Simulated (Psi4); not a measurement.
# TPSS/def2-SVPD (core potential) run of SnH2Cl2 (SMILES [Cl][SnH2][Cl])

Aim: the vertical electron affinity of SnH2Cl2 at TPSS/def2-SVPD (core potential), from 2 runs. 

The results are computed with Psi4 1.11.

1 further run of the same task is left out (set aside as unsound or not needed).

### Step 1. Starting point

SnH2Cl2: 5 atoms, total charge 0, spin state singlet. As SMILES, `[Cl][SnH2][Cl]`. The shape is that of a PBE0-D4/def2-TZVP optimisation.

Bond lengths: Cl1–Sn2 2.316 Å, Sn2–Cl3 2.316 Å, Sn2–H4 1.695 Å, Sn2–H5 1.695 Å. Angles: Cl1–Sn2–Cl3 106.5°, Cl1–Sn2–H4 107.8°, Cl1–Sn2–H5 107.8°, Cl3–Sn2–H4 107.8°, Cl3–Sn2–H5 107.8°, H4–Sn2–H5 118.6°.

### Step 2. Energy and gradient at TPSS/def2-SVPD (core potential)

Contents of run.py:

```python
import psi4

psi4.set_memory(2200000000)
psi4.set_num_threads(1)
psi4.set_output_file('psi4.out', False)

mol = psi4.geometry("""
0 1
Cl    -1.795300    -0.326200     1.206500
Sn     0.192400    -0.102900     0.038600
Cl    -0.250400     1.295500    -1.753900
H      0.602200    -1.626300    -0.582100
H      1.301000     0.686300     1.049400
units angstrom
symmetry c1
""")

options = {'basis': 'def2-SVPD', 'reference': 'rks', 'puream': True, 'e_convergence': 1e-09, 'd_convergence': 1e-08, 'scf_type': 'pk', 'dft_radial_points': 99, 'dft_spherical_points': 590}
psi4.set_options(options)

e, wfn = psi4.gradient("TPSS", return_wfn=True)
psi4.oeprop(wfn, "LOWDIN_CHARGES", "MAYER_INDICES", "WIBERG_LOWDIN_INDICES")
print('gradient / Eh bohr^-1')
print(e.np.round(6))
print(f'energy = {wfn.energy():.10f} Eh')
for k, v in sorted(psi4.core.scalar_variables().items()):
    print(f'{k:45s} {v:18.10f}')
```

Run with:

```sh
$ python run.py
```

psi4.out:

```text
[...]
    !!!  WARNING: ECP capability is in beta. Please check occupations closely.  !!!
[...]
  Running in c1 symmetry.
[...]
  Nuclear repulsion =  237.041522240699976
[...]
  Multiplicity = 1
[...]
  Nalpha       = 29
  Nbeta        = 29
[...]
    Number of basis functions: 102
[...]
   @RKS iter   1: -1135.36972528343017   -7.51505e-01   6.53316e-03 ADIIS/DIIS
[...]
   @RKS iter  11: -1135.65155537626379   -3.86535e-12   6.29240e-09 DIIS
[...]
    Orbital Energies [Eh]
    ---------------------
    Doubly Occupied:
       1A   -100.981977     2A   -100.981961     3A     -9.252852
       4A     -9.252842     5A     -7.037884     6A     -7.037872
       7A     -7.030569     8A     -7.030559     9A     -7.030214
      10A     -7.030209    11A     -4.991710    12A     -3.366438
      13A     -3.364141    14A     -3.359451    15A     -1.013895
      16A     -1.010523    17A     -1.005410    18A     -1.003860
      19A     -1.003800    20A     -0.767610    21A     -0.750720
      22A     -0.503946    23A     -0.361223    24A     -0.358987
      25A     -0.355962    26A     -0.301539    27A     -0.298134
      28A     -0.293080    29A     -0.288603
[...]
  @RKS Final Energy: -1135.65155537626379
   => Energetics <=
    Nuclear Repulsion Energy =            237.0415222406999760
    One-Electron Energy =               -2120.0669055407674932
    Two-Electron Energy =                 822.6220104429235107
    DFT Exchange-Correlation Energy =     -75.2481825191198652
    Empirical Dispersion Energy =           0.0000000000000000
    VV10 Nonlocal Energy =                  0.0000000000000000
    Total Energy =                      -1135.6515553762637865
[...]
 Multipole Moments:
 ------------------------------------------------------------------------------------
     Multipole            Electronic (a.u.)      Nuclear  (a.u.)        Total (a.u.)
 ------------------------------------------------------------------------------------
 L = 1.  Multiply by 2.5417464519 to convert [e a0] to [Debye]
 Dipole X            :         28.4271852          -27.5310149            0.8961703
 Dipole Y            :        -13.7438274           13.3106074           -0.4332200
 Dipole Z            :          7.3054912           -7.0751724            0.2303188
 Magnitude           :                                                    1.0216886
[...]
  -Total Gradient:
     Atom            X                  Y                   Z
    ------   -----------------  -----------------  -----------------
       1        0.014281050136     0.001838342791    -0.008723015371
       2       -0.013991811585     0.006795890131    -0.003586845564
       3        0.002878984871    -0.010140710372     0.013140682639
       4       -0.000835077959     0.003177402539     0.001303503512
       5       -0.002319530778    -0.001677521609    -0.002130826520
[...]
```

The script printed:

```text
gradient / Eh bohr^-1
[[ 0.014281  0.001838 -0.008723]
 [-0.013992  0.006796 -0.003587]
 [ 0.002879 -0.010141  0.013141]
 [-0.000835  0.003177  0.001304]
 [-0.00232  -0.001678 -0.002131]]
energy = -1135.6515553763 Eh
CURRENT ENERGY                                  -1135.6515553763
CURRENT REFERENCE ENERGY                        -1135.6515553763
DD SOLVATION ENERGY                                 0.0000000000
DFT FUNCTIONAL TOTAL ENERGY                     -1135.6515553763
DFT TOTAL ENERGY                                -1135.6515553763
DFT VV10 ENERGY                                     0.0000000000
DFT XC ENERGY                                     -75.2481825191
GRID ELECTRONS ALPHA                               28.9999998571
GRID ELECTRONS BETA                                28.9999998571
GRID ELECTRONS TOTAL                               57.9999997141
NUCLEAR REPULSION ENERGY                          237.0415222407
ONE-ELECTRON ENERGY                             -2120.0669055408
PCM POLARIZATION ENERGY                             0.0000000000
PE ENERGY                                           0.0000000000
SCF ITERATION ENERGY                            -1135.6515553763
SCF ITERATIONS                                     11.0000000000
SCF TOTAL ENERGY                                -1135.6515553763
TWO-ELECTRON ENERGY                               822.6220104429
XC GRID RADIAL POINTS                              99.0000000000
XC GRID SPHERICAL POINTS                          590.0000000000
XC GRID TOTAL POINTS                           279803.0000000000
```

It took 27 s on 1 thread of Intel Xeon 6975P-C (Granite Rapids), shared host; peak memory 0.99 GiB.

### Step 3. The doublet anion at the same level

Contents of cl2h2sn.xyz:

```xyz
5
Cl2H2Sn
Cl    -1.795300    -0.326200     1.206500
Sn     0.192400    -0.102900     0.038600
Cl    -0.250400     1.295500    -1.753900
H      0.602200    -1.626300    -0.582100
H      1.301000     0.686300     1.049400
```

Contents of run.py:

```python
import psi4

psi4.set_memory('2200 MB')
psi4.set_num_threads(1)
psi4.set_output_file('cl2h2sn.out', False)

with open('cl2h2sn.xyz') as f:
    atoms = ''.join(f.readlines()[2:])
mol = psi4.geometry('-1 2\n' + atoms + 'symmetry c1')

psi4.set_options({
    'basis': 'def2-SVPD',
    'reference': 'uks',
    'puream': True,
    'e_convergence': 1e-09,
    'd_convergence': 1e-08,
    'scf_type': 'pk',
    'dft_radial_points': 99,
    'dft_spherical_points': 590,
    'maxiter': 100,
})

E, wfn = psi4.gradient("tpss", return_wfn=True)
psi4.oeprop(wfn, "DIPOLE", "MULLIKEN_CHARGES", "LOWDIN_CHARGES", title="TPSS")
print('gradient / Eh bohr^-1')
print(E.np.round(6))
print(f'energy = {wfn.energy():.10f} Eh')
```

Run with:

```sh
$ python run.py
```

cl2h2sn.out:

```text
[...]
    !!!  WARNING: ECP capability is in beta. Please check occupations closely.  !!!
[...]
  Running in c1 symmetry.
[...]
  Nuclear repulsion =  237.041522240699976
[...]
  Multiplicity = 2
[...]
  Nalpha       = 30
  Nbeta        = 29
[...]
    Number of basis functions: 102
[...]
   @UKS iter   1: -1135.19499381895162   -5.76773e-01   7.90748e-03 DIIS/ADIIS
[...]
   @UKS iter  15: -1135.64919770345909   -4.54747e-12   6.61665e-09 DIIS
[...]
   @S^2 Observed:                7.516098902E-01
[...]
  @UKS Final Energy: -1135.64919770345909
   => Energetics <=
    Nuclear Repulsion Energy =            237.0415222406999760
    One-Electron Energy =               -2131.6564144797057452
    Two-Electron Energy =                 834.4603739238277740
    DFT Exchange-Correlation Energy =     -75.4946793882811136
    Empirical Dispersion Energy =           0.0000000000000000
    VV10 Nonlocal Energy =                  0.0000000000000000
    Total Energy =                      -1135.6491977034590946
[...]
  -Total Gradient:
     Atom            X                  Y                   Z
    ------   -----------------  -----------------  -----------------
       1        0.057148907443     0.010473166170    -0.039325981334
       2       -0.024255019052     0.011758924777    -0.006224447732
       3        0.007441631247    -0.041705429338     0.055925633546
       4       -0.015413685386     0.025421183309     0.005885278347
       5       -0.024910147254    -0.005953512797    -0.016257475133
[...]
 Multipole Moments:
 ------------------------------------------------------------------------------------
     Multipole            Electronic (a.u.)      Nuclear  (a.u.)        Total (a.u.)
 ------------------------------------------------------------------------------------
 L = 1.  Multiply by 2.5417464519 to convert [e a0] to [Debye]
 Dipole X            :         27.7519598          -27.5310149            0.2209449
 Dipole Y            :        -13.4172740           13.3106074           -0.1066667
 Dipole Z            :          7.1319783           -7.0751724            0.0568059
 Magnitude           :                                                    0.2518360
[...]
  Mulliken Charges: (a.u.)
   Center  Symbol    Alpha    Beta     Spin     Total
       1    CL     8.99122  8.82415  0.16707 -0.81537
       2    SN    10.74569 10.38485  0.36084  0.86946
       3    CL     8.99117  8.82416  0.16701 -0.81533
       4     H     0.63597  0.48343  0.15254 -0.11940
       5     H     0.63595  0.48341  0.15253 -0.11936
   Total alpha = 30.00000, Total beta = 29.00000, Total charge = -1.00000
  Lowdin Charges: (a.u.)
   Center  Symbol    Alpha    Beta     Spin     Total
       1    CL     8.80799  8.61733  0.19066 -0.42532
[...]
```

On the terminal:

```text
gradient / Eh bohr^-1
[[ 0.057149  0.010473 -0.039326]
 [-0.024255  0.011759 -0.006224]
 [ 0.007442 -0.041705  0.055926]
 [-0.015414  0.025421  0.005885]
 [-0.02491  -0.005954 -0.016257]]
energy = -1135.6491977035 Eh
```

It took 49 s on 1 thread of Intel Xeon 6975P-C (Granite Rapids), shared host; peak memory 0.99 GiB.

### Step 4. Outcome

Level: TPSS/def2-SVPD (core potential).

```
                                         quantity           value
                    singlet SnH2Cl2: total energy  -1135.65156 Eh
                   singlet SnH2Cl2: dipole moment          2.60 D
                     singlet SnH2Cl2: HOMO energy        -7.85 eV
                     singlet SnH2Cl2: LUMO energy        -2.37 eV
                   singlet SnH2Cl2: HOMO–LUMO gap         5.49 eV
        singlet SnH2Cl2: largest force on an atom      0.866 eV/Å
                      doublet anion: total energy  -1135.64920 Eh
doublet anion: HOMO energy (highest over α and β)         2.31 eV
 doublet anion: LUMO energy (lowest over α and β)         2.86 eV
                              doublet anion: ⟨S²⟩           0.752
          doublet anion: largest force on an atom      3.608 eV/Å
vertical electron affinity (to the doublet anion)       -0.064 eV
```

What this shows: The anion lies 0.06 eV (1.5 kcal/mol) above the neutral: the electron isn't bound at this level, and such a value depends on the basis. The largest force (singlet SnH2Cl2) is 0.87 eV/Å: the shape isn't a stationary point for this species at this level. Mulliken charges (doublet anion) run from -0.82 on Cl1 to +0.87 on Sn2; in a basis this large or diffuse they mean little. The HOMO (doublet anion) lies at positive energy, 2.31 eV, as semi-local functionals often give for anions; only total energies tell whether the electron is bound.
